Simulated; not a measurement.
# In2RuW2: one candidate structure

Aim: relax In2RuW2 from this start, ThCr2Si2 type (I4/mmm, No. 139), and see where it ends.

Method: DFT PBE, scalar-relativistic, plane waves, PAW.

1 further run of the same task is left out (it didn't finish).

**1. The starting structure**

It takes space group I4/mmm (No. 139, tetragonal). Conventional cell: a = 4.117 Å, b = 4.117 Å, c = 10.802 Å, α = 90.00°, β = 90.00°, γ = 90.00°. In (site symmetry -4m2) has 4 W at 2.46 Å in its first shell of neighbours. Ru (site symmetry 4/mmm) has 8 W at 3.21 Å and 8 In at 3.40 Å in its first shell of neighbours. W (site symmetry 4mm) has 4 In at 2.46 Å and 1 W at 2.72 Å in its first shell of neighbours.

Structure file:

```
In Ru W
1.0
    -2.05853    2.05853    5.40109
     2.05853   -2.05853    5.40109
     2.05853    2.05853   -5.40109
In Ru W
2 1 2
Direct
  0.25000 0.75000 0.50000
  0.75000 0.25000 0.50000
  0.00000 0.00000 0.00000
  0.62600 0.62600 0.00000
  0.37400 0.37400 0.00000
```

**2. Quick check of gap, pressure and forces**

input.yaml

```yaml
crystal:
  lattice:
    - [-2.0585276093, 2.0585276093, 5.4010872917]
    - [2.0585276093, -2.0585276093, 5.4010872917]
    - [2.0585276093, 2.0585276093, -5.4010872917]
  atoms:
    - { symbol: In, position: [0.25, 0.75, 0.5] }
    - { symbol: In, position: [0.75, 0.25, 0.5] }
    - { symbol: Ru, position: [0.0, 0.0, 0.0] }
    - { symbol: W, position: [0.626, 0.626, 0.0] }
    - { symbol: W, position: [0.374, 0.374, 0.0] }
basis:
  ecutwfc: 420
kpoints:
  mp_grid: { grid: [6, 6, 6] }
hamiltonian:
  xc: pbe
scf:
  occupations: { method: gaussian, width: 0.1 }
  lower_state_search: "off"
output:
  forces: true
  stress: true
  eigenvalues: true
```

Launch:

```
dft run input.yaml --threads 1 --pin off --max-ram 2560MiB --backend cpu --events-out ev --progress --plain --runs-dir out
```

What it wrote, shortened:

```text
Warning: RAYON_NUM_THREADS=1 ignored (pool sized by the plan → 1); use --threads N
[...]
Pseudopotentials: kind: paw
Pseudopotential: In, paw, valence charge 13, recommended cutoff 420 eV (normal), In.paw
Pseudopotential: Ru, paw, valence charge 16, recommended cutoff 420 eV (normal), Ru.paw
Pseudopotential: W, paw, valence charge 14, recommended cutoff 420 eV (normal), W.paw
Functional definition: PBE
[...]
Crystal: 5 atoms, lattice volume = 91.549 Å³
Basis set: ecut = 420 eV, 1799 PW (Γ), FFT grids on a1+a3, a2+a3, a3, exchange–correlation on 60×60×90 points (8 copies of the dense FFT grid, shifted against one another)
Bands: 42, of which v1, the nominal top of the filled ones, is band 35 counted from 1 (34 counted from 0)
[...]
SCF converged after 7 iterations
Free energy (F): -37831.017758 eV
[...]
E sigma→0 (E₀):  -37830.988378 eV
Entropy (-TS):   -0.058760 eV (-11.752 meV/atom)
Fermi energy:    16.901197 eV
[...]
--- Forces (eV/Å), atoms counted from 1 ---
  atom   1  In    -0.00000000     0.00000000     0.00000000
  atom   2  In     0.00000000     0.00000000    -0.00000000
  atom   3  Ru     0.00000000    -0.00000000     0.00000000
  atom   4  W      0.00000000     0.00000000   -10.85333889
  atom   5  W     -0.00000000    -0.00000000    10.85333889
[...]
--- Stress (GPa, compression-positive) ---
       41.509504       0.000000       0.000000
        0.000000      41.509504      -0.000000
        0.000000      -0.000000      12.477441
  P = ⅓ Tr σ = 31.8321 GPa (318.321 kbar)
--- Band table (eV; the first three rows and the last of 30) ---
[...]
```

It took 6.7 s on 1 thread of Intel Xeon Platinum 8488C (Sapphire Rapids), shared host; peak memory 0.49 GiB.

The probe gives pressure 31.8 GPa, largest force 10.85 eV/Å, gap on this mesh none (metal). Stress or forces are large, so a loose relaxation on a coarse mesh comes first.

[end of part 1 of 3]
